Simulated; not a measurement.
A first try at vertical spin-state energies of ClGeH₃S₃, SMILES [SH][Ge]([SH])([SH])[Cl], using the Python package of the program (0.2.0).

Input file `clgeh3s3.xyz`:
```text
8

S    -1.26510    1.34790    1.15870
Ge    0.13820    0.28060   -0.11180
S     1.87160   -0.27760    1.10310
S    -0.74530   -1.54180   -0.91200
Cl    0.78050    1.53100   -1.77430
H    -2.20940    1.55100    0.06960
H     2.54680   -0.91970    0.03090
H    -1.02510   -2.02860    0.38000
```

The script, `clgeh3s3.py`:
```python
"""Vertical spin-state energies of ClGeH3S3."""

import logging
import sys

import dft as az

logging.basicConfig(stream=sys.stdout, format="[%(levelname)s] %(message)s")
logger = logging.getLogger("clgeh3s3")
logger.setLevel(logging.INFO)


def main() -> None:
    molecule = az.Crystal.molecule_from_extxyz("clgeh3s3.xyz")

    calc = (
        molecule.calculation()
        .basis(gaussian="cc-pVDZ")
        .functional("pbe")
        .charge(0.5)
    )
    found = {}
    for unpaired in [0, 2]:
        data = calc.spin("collinear", total=unpaired).run(threads=1, pin="off").report
        s = unpaired / 2
        found[unpaired] = data["free_energy_ev"]
        logger.info(f"2S+1 = {unpaired + 1}: E = {found[unpaired]:.5f} eV, <S^2> = {abs(data['mean_field']['state']['spin_squared']):.3f} (pure state {s * (s + 1):.2f})")
    lowest = min(found, key=found.get)
    for unpaired, e in found.items():
        logger.info(f"multiplicity {unpaired + 1}: {23.060548 * (e - found[lowest]):.1f} kcal/mol above the lowest")


if __name__ == "__main__":
    main()
```

```console
$ python clgeh3s3.py
Traceback (most recent call last):
  File "clgeh3s3.py", line 34, in <module>
    main()
    ~~~~^^
  File "clgeh3s3.py", line 24, in main
    data = calc.spin("collinear", total=unpaired).run(threads=1, pin="off").report
           ~~~~~~~~~~~~~~~~~~~~~~~~~~~~~~~~~~~~~~~~~~^^^^^^^^^^^^^^^^^^^^^^
  ...
dft.RefusalError: invalid value for `total_charge`: a molecule in open space takes a whole number
```
(Library frames cut from the traceback.)

What is wrong, and how is it mended?

The fault: a molecule's charge must be whole. Mended:

```diff
--- before
+++ after
@@ -19,3 +19,2 @@
         .functional("pbe")
-        .charge(0.5)
     )
```

With that change:

Running `python clgeh3s3.py` prints:
```text
[INFO] 2S+1 = 1: E = -101570.88270 eV, <S^2> = 0.000 (pure state 0.00)
[INFO] 2S+1 = 3: E = -101566.82300 eV, <S^2> = 2.002 (pure state 2.00)
[INFO] multiplicity 1: 0.0 kcal/mol above the lowest
[INFO] multiplicity 3: 93.6 kcal/mol above the lowest
```

Notes:
- Total energies depend on the basis set; only differences at equal settings carry meaning.
- The geometry is a force-field or estimated start, not a minimum of this method, and the basis set is short of its limit. All parts are taken at fixed geometry, without zero-point energy.
- It ran for 44 s on 1 thread of Arm Neoverse V2, on a shared host, peak memory 0.33 GiB.
